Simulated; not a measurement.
# Bi3Te2S: one candidate structure, part 2 of 4

Aim: relax Bi3Te2S from this start, ScCo3B2 type (P6/mmm, No. 191), and see where it ends.

DFT PBE, scalar-relativistic, plane waves, PAW. The steps go on from the part before.

### 3 Coarse relaxation (candidate A)

input.yaml reads:

```yaml
crystal:
  lattice:
    - [7.2686632359, 0.0, 0.0]
    - [-3.634331618, 6.2948470138, 0.0]
    - [0.0, 0.0, 4.4260190227]
  atoms:
    - { symbol: Bi, position: [0.5, 0.0, 0.5] }
    - { symbol: Bi, position: [0.5, 0.5, 0.5] }
    - { symbol: Bi, position: [0.0, 0.5, 0.5] }
    - { symbol: Te, position: [0.3333333333, 0.6666666667, 0.0] }
    - { symbol: Te, position: [0.6666666667, 0.3333333333, 0.0] }
    - { symbol: S, position: [0.0, 0.0, 0.0] }
basis:
  ecutwfc: 420
kpoints:
  mp_grid: { grid: [3, 3, 4] }
hamiltonian:
  xc: pbe
scf:
  occupations: { method: gaussian, width: 0.1 }
  lower_state_search: "off"
output:
  forces: true
  stress: true
  eigenvalues: true
relax:
  adjacent_minimum: "off"
  f_tol: 0.04
  max_steps: 70
  cell: { stress_tol: 0.4 }
```

Run with:

```bash
$ dft run input.yaml --threads 1 --pin off --max-ram 2560MiB --backend cpu --events-out ev --progress --plain --runs-dir out
```

The log of the run:

```text
Warning: RAYON_NUM_THREADS=1 ignored (pool sized by the plan → 1); use --threads N
Engine: dft, aarch64-unknown-linux-gnu
Pseudopotentials: kind: paw
Pseudopotential: Bi, paw, valence charge 15, recommended cutoff 420 eV (normal), Bi.paw
Pseudopotential: Te, paw, valence charge 16, recommended cutoff 420 eV (normal), Te.paw
Pseudopotential: S, paw, valence charge 6, recommended cutoff 420 eV (normal), S.paw
Functional definition: PBE
  parameter kappa = 0.804
  parameter beta = 0.06672455060314922
  exchange = pbe_x(kappa = kappa, mu = beta*pi^2/3)
  correlation = pbe_c(beta = beta)
Crystal: 6 atoms, lattice volume = 202.513 Å³
Basis set: ecut = 420 eV, 3915 PW (Γ), exchange–correlation on 100×100×60 points (8 copies of the dense FFT grid, shifted against one another)
Bands: 50, of which v1, the nominal top of the filled ones, is band 42 counted from 1 (41 counted from 0)
Symmetry: 24 space group operations
Space group: P6/mmm (ITA 191), of the structure as read, at distance tolerance 5.9e-5 Å
k-points: 9 of 36
Non-local potential: Bi, projectors of the file, l = 0: 2, l = 1: 2, l = 2: 2, l = 3: 2
Non-local potential: Te, projectors of the file, l = 0: 2, l = 1: 2, l = 2: 2, l = 3: 2
Non-local potential: S, projectors of the file, l = 0: 2, l = 1: 2, l = 2: 2
PAW form: soft (Blöchl's): semilocal exchange-correlation on the pseudo side does not see the compensation charge
PAW one-centre angular grid: Bi, 590 points (default); XC on 64 Gauss nodes
PAW one-centre angular grid: Te, 590 points (default); XC on 64 Gauss nodes
PAW one-centre angular grid: S, 110 points (default); XC on 64 Gauss nodes
Initial density: superposition of atomic densities (neutral atoms: chi_scale 0, normalization atom), corrected by the library's trained network
Initial wavefunctions: pseudopotential atomic-orbital guess
Functional: x = pbe(κ = 0.804, μ = 0.2195149727645171), c = pbe(β = 0.06672455060314922)
SCF iter   1: F=—  HF=-52048.054714 eV  |F-HF|=—  |Δ(HF+E_count)|=         —  Δρ=5.11e-3  dr2=6.53e-2  ethr=1.77e-3  ⟨swp⟩=9.6  Hψ=2045  notcnv=0
preconditioner: auto → LDOS  [metal: Δε(μ)=0.023 eV  Ē_g=7.941 eV  σ=0.100 eV  W_gap=0.13  n_scr=44 (ndim 8)  ℏωp=15.0 eV  f_vac=0.020  D(μ)=11.98/eV (n_scr^D=112)  β→1.0]
SCF iter   2: F=—  HF=-52048.048584 eV  |F-HF|=—  |Δ(HF+E_count)|=   6.13e-3  Δρ=4.50e-3  dr2=7.17e-2  ethr=7.87e-5  ⟨swp⟩=2.0  Hψ=693  notcnv=0  defer=1
SCF iter   3: F=—  HF=-52048.040715 eV  |F-HF|=—  |Δ(HF+E_count)|=   7.87e-3  Δρ=1.00e-3  dr2=2.44e-3  ethr=7.87e-5  ⟨swp⟩=2.0  Hψ=550  notcnv=0  defer=1
SCF iter   4: F=—  HF=-52048.040861 eV  |F-HF|=—  |Δ(HF+E_count)|=   1.46e-4  Δρ=5.16e-4  dr2=1.35e-3  ethr=2.95e-6  ⟨swp⟩=2.0  Hψ=555  notcnv=0  defer=1
SCF iter   5: F=—  HF=-52048.040716 eV  |F-HF|=—  |Δ(HF+E_count)|=   1.45e-4  Δρ=6.46e-5  dr2=1.80e-5  ethr=1.63e-6  ⟨swp⟩=2.0  Hψ=464  notcnv=0  defer=1
SCF iter   6: F=—  HF=-52048.040648 eV  |F-HF|=—  |Δ(HF+E_count)|=   6.73e-5  Δρ=2.22e-5  dr2=2.90e-6  ethr=2.17e-8  ⟨swp⟩=2.0  Hψ=672  notcnv=0  defer=1
SCF iter   7: F=—  HF=-52048.040648 eV  |F-HF|=—  |Δ(HF+E_count)|=   7.64e-8  Δρ=6.72e-6  dr2=1.14e-7  ethr=3.49e-9  ⟨swp⟩=1.0  Hψ=436  notcnv=0  defer=1
SCF iter   8: F=-52048.040648 eV  HF=-52048.040648 eV  |F-HF|=3.30e-9  |Δ(HF+E_count)|=   4.43e-8  Δρ=1.52e-6  dr2=3.26e-9  ethr=1.20e-10  ⟨swp⟩=11.2  Hψ=2063  notcnv=0
SCF 1 converged in 8 iterations: F = -52048.040648 eV  dr2 = 3.26e-9
relax step   1: F+E_penalty+E_count = -52048.04064836 eV  Δ(F+E_penalty+E_count) = +0.000e0 eV  max|allowed force component| = 1.156e-18 eV/Å  Δτ_max = 0.0000 Å  P = +4.124 GPa  Ω = 202.513 Å³  (8 SCF iters, dr2 threshold 1.00e-7 eV, accepted)
Crystal: 6 atoms, lattice volume = 217.246 Å³
Basis set: ecut = 420 eV, 4275 PW (Γ), exchange–correlation on 100×100×60 points (8 copies of the dense FFT grid, shifted against one another)
Initial density: handed on by an earlier stage of this run
Initial wavefunctions: those handed on with the density
iter 1 solved again at ethr=1.32e-4 eV; its pass at ethr=3.10e-3 eV (dr2=1.10e-1 eV) is discarded
SCF iter   1: F=—  HF=-52048.343750 eV  |F-HF|=—  |Δ(HF+E_count)|=         —  Δρ=3.65e-3  dr2=1.11e-1  ethr=1.32e-4  ⟨swp⟩=1.7  Hψ=2502  notcnv=0
preconditioner: auto → LDOS  [metal: Δε(μ)=0.070 eV  Ē_g=7.587 eV  σ=0.100 eV  W_gap=0.38  n_scr=44 (ndim 8)  ℏωp=14.5 eV  f_vac=0.028  D(μ)=11.36/eV (n_scr^D=112)  β→1.0]
SCF iter   2: F=—  HF=-52048.332923 eV  |F-HF|=—  |Δ(HF+E_count)|=   1.08e-2  Δρ=1.17e-3  dr2=1.38e-2  ethr=1.32e-4  ⟨swp⟩=1.1  Hψ=452  notcnv=0
SCF iter   3: F=—  HF=-52048.332329 eV  |F-HF|=—  |Δ(HF+E_count)|=   5.94e-4  Δρ=5.92e-4  dr2=9.95e-4  ethr=1.67e-5  ⟨swp⟩=1.1  Hψ=452  notcnv=0
SCF iter   4: F=—  HF=-52048.332197 eV  |F-HF|=—  |Δ(HF+E_count)|=   1.32e-4  Δρ=2.79e-4  dr2=2.01e-4  ethr=1.20e-6  ⟨swp⟩=2.2  Hψ=746  notcnv=0
SCF iter   5: F=—  HF=-52048.332191 eV  |F-HF|=—  |Δ(HF+E_count)|=   5.82e-6  Δρ=5.93e-5  dr2=1.06e-5  ethr=2.43e-7  ⟨swp⟩=2.0  Hψ=513  notcnv=0
SCF iter   6: F=—  HF=-52048.332193 eV  |F-HF|=—  |Δ(HF+E_count)|=   1.19e-6  Δρ=2.88e-5  dr2=1.48e-6  ethr=1.28e-8  ⟨swp⟩=2.0  Hψ=737  notcnv=0
SCF iter   7: F=-52048.332193 eV  HF=-52048.332193 eV  |F-HF|=1.16e-7  |Δ(HF+E_count)|=   1.11e-7  Δρ=5.74e-6  dr2=2.23e-7  ethr=7.23e-10  ⟨swp⟩=6.9  Hψ=1973  notcnv=0
SCF 2 converged in 7 iterations: F = -52048.332193 eV  dr2 = 2.23e-7
relax step   2: F+E_penalty+E_count = -52048.33219259 eV  Δ(F+E_penalty+E_count) = -2.915e-1 eV  max|allowed force component| = 3.084e-18 eV/Å  Δτ_max = 0.0000 Å  P = +0.299 GPa  Ω = 217.246 Å³  energy of the carried Pulay correction = -2.382e-3 eV  (7 SCF iters, dr2 threshold 6.00e-7 eV, accepted)
Crystal: 6 atoms, lattice volume = 217.929 Å³
Basis set: ecut = 420 eV, 4239 PW (Γ), exchange–correlation on 100×100×60 points (8 copies of the dense FFT grid, shifted against one another)
iter 1 solved again at ethr=7.89e-6 eV; its pass at ethr=3.10e-3 eV (dr2=6.55e-3 eV) is discarded
SCF iter   1: F=—  HF=-52048.372880 eV  |F-HF|=—  |Δ(HF+E_count)|=         —  Δρ=9.41e-4  dr2=6.51e-3  ethr=7.89e-6  ⟨swp⟩=2.8  Hψ=2366  notcnv=0
preconditioner: auto → LDOS  [metal: Δε(μ)=0.088 eV  Ē_g=7.529 eV  σ=0.100 eV  W_gap=0.45  n_scr=44 (ndim 8)  ℏωp=14.4 eV  f_vac=0.029  D(μ)=10.95/eV (n_scr^D=112)  β→1.0]
SCF iter   2: F=—  HF=-52048.372214 eV  |F-HF|=—  |Δ(HF+E_count)|=   6.66e-4  Δρ=3.35e-4  dr2=9.48e-4  ethr=7.84e-6  ⟨swp⟩=1.4  Hψ=456  notcnv=0
SCF iter   3: F=—  HF=-52048.372150 eV  |F-HF|=—  |Δ(HF+E_count)|=   6.43e-5  Δρ=2.11e-4  dr2=1.28e-4  ethr=1.14e-6  ⟨swp⟩=2.8  Hψ=801  notcnv=0
SCF iter   4: F=—  HF=-52048.372135 eV  |F-HF|=—  |Δ(HF+E_count)|=   1.51e-5  Δρ=1.01e-4  dr2=1.94e-5  ethr=1.54e-7  ⟨swp⟩=2.8  Hψ=758  notcnv=0
SCF iter   5: F=—  HF=-52048.372132 eV  |F-HF|=—  |Δ(HF+E_count)|=   2.97e-6  Δρ=1.97e-5  dr2=1.64e-6  ethr=2.34e-8  ⟨swp⟩=2.0  Hψ=563  notcnv=0
SCF iter   6: F=-52048.372132 eV  HF=-52048.372132 eV  |F-HF|=1.78e-9  |Δ(HF+E_count)|=   2.29e-7  Δρ=6.40e-6  dr2=8.54e-8  ethr=7.23e-10  ⟨swp⟩=6.7  Hψ=1894  notcnv=0
SCF 3 converged in 6 iterations: F = -52048.372132 eV  dr2 = 8.54e-8
relax step   3: F+E_penalty+E_count = -52048.37213221 eV  Δ(F+E_penalty+E_count) = -3.994e-2 eV  max|allowed force component| = 4.048e-18 eV/Å  Δτ_max = 0.0000 Å  P = -0.308 GPa  Ω = 217.929 Å³  energy of the carried Pulay correction = -2.525e-3 eV  (6 SCF iters, dr2 threshold 6.00e-7 eV, accepted)
[... from here on, the SCF cycles and remarks between the steps are left out ...]
relax step   4: F+E_penalty+E_count = -52048.40060934 eV  Δ(F+E_penalty+E_count) = -2.848e-2 eV  max|allowed force component| = 9.155e-18 eV/Å  Δτ_max = 0.0000 Å  P = -0.414 GPa  Ω = 214.396 Å³  energy of the carried Pulay correction = -2.036e-3 eV  (6 SCF iters, dr2 threshold 6.00e-7 eV, accepted)
relax step   5: F+E_penalty+E_count = -52048.44894686 eV  Δ(F+E_penalty+E_count) = -4.834e-2 eV  max|allowed force component| = 6.939e-18 eV/Å  Δτ_max = 0.0000 Å  P = -0.091 GPa  Ω = 208.572 Å³  energy of the carried Pulay correction = -1.175e-3 eV  (7 SCF iters, dr2 threshold 6.00e-7 eV, accepted)
relax step   6: F+E_penalty+E_count = -52048.55299025 eV  Δ(F+E_penalty+E_count) = -1.040e-1 eV  max|allowed force component| = 4.000e-18 eV/Å  Δτ_max = 0.0000 Å  P = +0.142 GPa  Ω = 199.607 Å³  energy of the carried Pulay correction = +1.813e-4 eV  (9 SCF iters, dr2 threshold 6.00e-7 eV, accepted)
relax step   7: F+E_penalty+E_count = -52048.56069258 eV  Δ(F+E_penalty+E_count) = -7.702e-3 eV  max|allowed force component| = 1.927e-19 eV/Å  Δτ_max = 0.0000 Å  P = +0.266 GPa  Ω = 197.282 Å³  energy of the carried Pulay correction = +5.370e-4 eV  (8 SCF iters, dr2 threshold 5.80e-7 eV, accepted)
relax step   8: F+E_penalty+E_count = -52048.55054742 eV  Δ(F+E_penalty+E_count) = +1.015e-2 eV  max|allowed force component| = 2.891e-18 eV/Å  Δτ_max = 0.0000 Å  P = +0.455 GPa  Ω = 192.239 Å³  energy of the carried Pulay correction = +1.302e-3 eV  (8 SCF iters, dr2 threshold 6.00e-7 eV, rejected (line search))
relax step   9: F+E_penalty+E_count = -52048.56535361 eV  Δ(F+E_penalty+E_count) = -4.661e-3 eV  max|allowed force component| = 1.879e-18 eV/Å  Δτ_max = 0.0000 Å  P = -0.017 GPa  Ω = 197.231 Å³  energy of the carried Pulay correction = +5.173e-4 eV  (11 SCF iters, accepted)
relax step  10: F+E_penalty+E_count = -52048.60234508 eV  Δ(F+E_penalty+E_count) = -3.699e-2 eV  max|allowed force component| = 1.638e-18 eV/Å  Δτ_max = 0.0000 Å  P = +0.342 GPa  Ω = 197.231 Å³  stress off target by 1.07e0 GPa  SCF on the basis re-selected at this cell (its energy is not comparable with the rows above)  (8 SCF iters)
relax step  11: F+E_penalty+E_count = -52048.63206251 eV  Δ(F+E_penalty+E_count) = -2.972e-2 eV  max|allowed force component| = 5.156e-18 eV/Å  Δτ_max = 0.0000 Å  P = +0.402 GPa  Ω = 195.923 Å³  energy of the carried Pulay correction = +1.777e-4 eV  (7 SCF iters, dr2 threshold 6.00e-7 eV, accepted)
relax step  12: F+E_penalty+E_count = -52048.65999970 eV  Δ(F+E_penalty+E_count) = -2.794e-2 eV  max|allowed force component| = 3.951e-18 eV/Å  Δτ_max = 0.0000 Å  P = -0.018 GPa  Ω = 196.733 Å³  energy of the carried Pulay correction = +6.513e-6 eV  (7 SCF iters, dr2 threshold 6.00e-7 eV, accepted)
relax step  13: F+E_penalty+E_count = -52048.65014597 eV  Δ(F+E_penalty+E_count) = +9.854e-3 eV  max|allowed force component| = 1.638e-18 eV/Å  Δτ_max = 0.0000 Å  P = +1.044 GPa  Ω = 191.719 Å³  energy of the carried Pulay correction = +7.763e-4 eV  (8 SCF iters, rejected (line search))
relax step  14: F+E_penalty+E_count = -52048.66385763 eV  Δ(F+E_penalty+E_count) = -3.858e-3 eV  max|allowed force component| = 4.048e-18 eV/Å  Δτ_max = 0.0000 Å  P = -0.025 GPa  Ω = 196.481 Å³  energy of the carried Pulay correction = +3.095e-5 eV  (8 SCF iters, accepted)
Basis set: ecut = 420 eV, 3859 PW (Γ), exchange–correlation on 90×90×80 points (8 copies of the dense FFT grid, shifted against one another)
iter 1 solved again at ethr=1.07e-7 eV; its pass at ethr=3.10e-3 eV (dr2=8.84e-5 eV) is discarded
SCF iter   1: F=—  HF=-52048.661667 eV  |F-HF|=—  |Δ(HF+E_count)|=         —  Δρ=3.51e-4  dr2=6.06e-6  ethr=1.07e-7  ⟨swp⟩=4.3  Hψ=3357  notcnv=0
preconditioner: auto → LDOS  [metal: Δε(μ)=0.029 eV  Ē_g=7.722 eV  σ=0.100 eV  W_gap=0.16  n_scr=46 (ndim 8)  ℏωp=15.2 eV  f_vac=0.024  D(μ)=7.78/eV (n_scr^D=70)  β→1.0]
SCF iter   2: F=—  HF=-52048.663845 eV  |F-HF|=—  |Δ(HF+E_count)|=   2.18e-3  Δρ=6.08e-6  dr2=1.02e-7  ethr=7.30e-9  ⟨swp⟩=2.0  Hψ=596  notcnv=0
SCF iter   3: F=—  HF=-52048.663845 eV  |F-HF|=—  |Δ(HF+E_count)|=   3.42e-8  Δρ=3.24e-6  dr2=2.47e-8  ethr=4.63e-12  ⟨swp⟩=9.6  Hψ=2589  notcnv=0
SCF iter   4: F=—  HF=-52048.663845 eV  |F-HF|=—  |Δ(HF+E_count)|=   3.07e-9  Δρ=1.12e-6  dr2=4.75e-9  ethr=2.98e-11  ⟨swp⟩=2.0  Hψ=728  notcnv=0
SCF iter   5: F=-52048.663845 eV  HF=-52048.663845 eV  |F-HF|=4.15e-10  |Δ(HF+E_count)|=  8.29e-10  Δρ=4.38e-7  dr2=7.88e-10  ethr=4.63e-12  ⟨swp⟩=4.1  Hψ=1387  notcnv=0
SCF 15 converged in 5 iterations: F = -52048.663845 eV  dr2 = 7.88e-10
relax step  15: F+E_penalty+E_count = -52048.66384463 eV  Δ(F+E_penalty+E_count) = +1.300e-5 eV  max|allowed force component| = 2.506e-18 eV/Å  Δτ_max = 0.0000 Å  P = -0.026 GPa  Ω = 196.481 Å³  stress off target by 9.59e-2 GPa  SCF on the basis re-selected at this cell (its energy is not comparable with the rows above)  (5 SCF iters)
basis re-selected at this cell: Δ(F+E_penalty+E_count) = +1.300e-5 eV, ΔP = -0.001 GPa vs the last step (what re-selecting the basis moved, of the pressure what is left beyond the Pulay correction that the steps carried, after the strain that the cell walked since its last selection, with what the two solves' SCF thresholds leave and, on support functions, any second-order correction that the steps lacked; it is no measure of the basis error at this ecutwfc). The dense FFT grid was sized anew with the basis: this SCF ran on 45×45×40 points, the steps before it on 45×45×36, so part of this shift can come from that change (see relax.cell in the input reference). This SCF's stress stands 9.59e-2 GPa from its target on what of the cell is left free (relax.cell.stress_tol is 4.00e-1 GPa) and its largest allowed force component is 2.51e-18 eV/Å (relax.f_tol is 4.00e-2 eV/Å): within both
SCF converged after 5 iterations
Free energy (F): -52048.663845 eV
Harris-Foulkes:  -52048.663845 eV  (|F-HF|=4.15e-10)
Internal energy: -52048.624974 eV  (E = F + TS)
E sigma→0 (E₀):  -52048.644409 eV
Entropy (-TS):   -0.038871 eV (-6.479 meV/atom)
Fermi energy:    8.416610 eV
--- Per-component energies (eV) ---
  E_band       = -905.506944
  E_kinetic    = 1367.693514
  E_local      = -7977.654827  (includes V_loc(G=0)·N_el)
  E_nonlocal   = 1088.126988
  E_hartree    = 3480.638846
  E_xc         = -796.191158
  E_vxc        = -723.698996  (∫ρ·V_xc dr)
  E_paw        = -41912.965096  (= ΣΔE_a)
  E_vpaw       = -1621.249709  (= ΣTr[D̂ρ^β])
  E_aug_tail   = -0.001690  (compensation charges beyond the density's cutoff)
  E_ewald      = -7298.271551
  E_smearing   = -0.038871  (= −TS)
  E_closure    = -0.000000  (closes the sum)
  Σ components = -52048.663845   (vs F -52048.663845, Δ=0.00e0)
--- Forces (eV/Å), atoms counted from 1 ---
  atom   1  Bi     0.00000000     0.00000000     0.00000000
  atom   2  Bi    -0.00000000    -0.00000000     0.00000000
  atom   3  Bi     0.00000000    -0.00000000     0.00000000
  atom   4  Te     0.00000000    -0.00000000     0.00000000
  atom   5  Te    -0.00000000     0.00000000     0.00000000
  atom   6  S      0.00000000     0.00000000     0.00000000
  max |Σ_I F_I| component: 5.78e-19 eV/Å
--- Stress (GPa, compression-positive) ---
       -0.087157      -0.000000       0.000000
       -0.000000      -0.087157       0.000000
        0.000000       0.000000       0.095909
  P = ⅓ Tr σ = -0.0261 GPa (-0.261 kbar)
--- Band table (eV; the first three rows and the last of 9) ---
  k-point 0: bands = ["-28.6883", "-28.6852", "-28.6852", "-28.6837", "-28.6831", "-28.6831", "-28.6817", "-28.6817", "-28.6770", "-28.6770", "-14.7985", "-14.7086", "-14.7086", "-14.6668", "-14.5568", "-14.5568", "-14.5429", "-14.4750", "-14.4750", "-14.4585", "-14.4558", "-14.4558", "-14.3952", "-14.3952", "-14.2722", "-5.0090", "-2.3155", "-2.1033", "-1.6046", "-1.1892", "-1.1892", "3.1595", "3.8754", "5.0551", "5.0551", "6.0456", "6.0456", "6.3439", "7.5056", "7.5056", "7.9654", "8.2674", "8.2674", "9.4630", "9.4630", "12.2716", "12.6548", "12.8208", "13.6917", "13.6917"]
  k-point 1: bands = ["-28.6882", "-28.6852", "-28.6852", "-28.6837", "-28.6831", "-28.6831", "-28.6817", "-28.6817", "-28.6770", "-28.6770", "-14.7984", "-14.7086", "-14.7086", "-14.6675", "-14.5572", "-14.5572", "-14.5421", "-14.4750", "-14.4750", "-14.4585", "-14.4553", "-14.4553", "-14.3951", "-14.3951", "-14.2722", "-4.7683", "-2.7326", "-1.9878", "-1.8910", "-1.1340", "-1.1340", "2.9789", "4.4773", "5.1599", "5.1599", "5.3086", "5.3086", "7.0240", "7.0240", "7.7264", "7.8145", "9.4382", "9.4382", "9.8136", "9.8136", "10.6295", "12.8476", "12.8625", "13.6328", "13.6328"]
  k-point 2: bands = ["-28.6882", "-28.6853", "-28.6853", "-28.6837", "-28.6831", "-28.6831", "-28.6817", "-28.6817", "-28.6770", "-28.6770", "-14.7983", "-14.7086", "-14.7086", "-14.6682", "-14.5575", "-14.5575", "-14.5413", "-14.4751", "-14.4751", "-14.4585", "-14.4548", "-14.4548", "-14.3950", "-14.3950", "-14.2722", "-4.3331", "-3.4462", "-1.9658", "-1.8578", "-1.0756", "-1.0756", "2.3711", "4.6130", "4.6130", "5.8436", "5.8436", "6.2805", "6.2805", "7.0299", "7.6087", "7.7015", "9.0588", "9.4469", "9.4469", "11.4252", "11.4252", "12.9057", "13.5001", "13.5001", "13.7502"]
  k-point 8: bands = ["-28.6869", "-28.6869", "-28.6854", "-28.6842", "-28.6842", "-28.6837", "-28.6829", "-28.6784", "-28.6784", "-28.6749", "-14.6520", "-14.6520", "-14.6346", "-14.5966", "-14.5966", "-14.5174", "-14.5158", "-14.5020", "-14.5020", "-14.4993", "-14.4840", "-14.4840", "-14.4349", "-14.4349", "-14.4231", "-3.2343", "-3.2343", "-2.6552", "-2.6552", "-2.2630", "-1.3181", "4.5162", "5.4951", "5.4951", "5.6249", "5.6249", "6.3906", "8.2275", "8.2275", "8.2322", "8.2322", "8.6509", "8.7187", "9.4526", "9.4526", "10.3770", "10.3770", "10.8579", "11.1219", "13.5478"]
--- Relaxed structure (13 steps of the walk, 11 accepted, 2 SCFs on fresh bases) ---
  F+E_penalty+E_count = -52048.66384463 eV   max|allowed force component| = 2.506e-18 eV/Å   (the final SCF, on the basis selected at the relaxed cell)
  cell:  # Å, volume = 196.4807 Å³
    - [6.336159934900364, 2.5163967920898447e-11, 0.0]
    - [-3.1680799674719746, 5.487275466052289, 0.0]
    - [0.0, 0.0, 5.651152169910942]
  atoms:
    - { symbol: Bi, position: [0.5, 0.0, 0.5] }
    - { symbol: Bi, position: [0.5, 0.5000000000000001, 0.5] }
    - { symbol: Bi, position: [5.551115123125783e-17, 0.5, 0.5] }
    - { symbol: Te, position: [0.3333333333333334, 0.6666666666666669, 0.0] }
    - { symbol: Te, position: [0.6666666666666667, 0.33333333333333337, 0.0] }
    - { symbol: S, position: [5.205631003797182e-37, 3.479157763898127e-36, 0.0] }
```

It took 1.9 min on 1 thread of Arm Neoverse V1, shared host; peak memory 0.47 GiB.

Step by step:

```
step  energy from step 1 (eV/cell)  largest force component (eV/Å)  pressure (GPa)  volume (Å³)
   1                        0.0000                          0.0000            4.12       202.51
   2                       -0.2915                          0.0000            0.30       217.25
   3                       -0.3315                          0.0000           -0.31       217.93
   4                       -0.3600                          0.0000           -0.41       214.40
   5                       -0.4083                          0.0000           -0.09       208.57
   6                       -0.5123                          0.0000            0.14       199.61
   7                       -0.5200                          0.0000            0.27       197.28
   8                       -0.5099                          0.0000            0.46       192.24
   9                       -0.5247                          0.0000           -0.02       197.23
  10                       -0.5617                          0.0000            0.34       197.23
  11                       -0.5914                          0.0000            0.40       195.92
  12                       -0.6194                          0.0000           -0.02       196.73
  13                       -0.6095                          0.0000            1.04       191.72
  14                       -0.6232                          0.0000           -0.02       196.48
  15                       -0.6232                          0.0000           -0.03       196.48
```

Step 1 is the start. Steps 10, 15 each repeat the geometry before them on a plane-wave basis chosen anew, so the energy can jump there without any move. Steps 8, 13 were tried and not accepted.

|  | before | after | change |
| --- | --- | --- | --- |
| a (Å) | 7.269 | 6.336 | -12.8 % |
| b (Å) | 7.269 | 6.336 | -12.8 % |
| c (Å) | 4.426 | 5.651 | +27.7 % |
| volume (Å³/atom) | 33.75 | 32.75 | -3.0 % |
| shortest distance (Å) | 3.050 | 3.168 | +3.9 % |
| space group (0.01 Å) | P6/mmm | P6/mmm | same |

Forces and stress were held to the start's 24 operations: a distortion of lower symmetry was not tested.

[end of part 2 of 4]
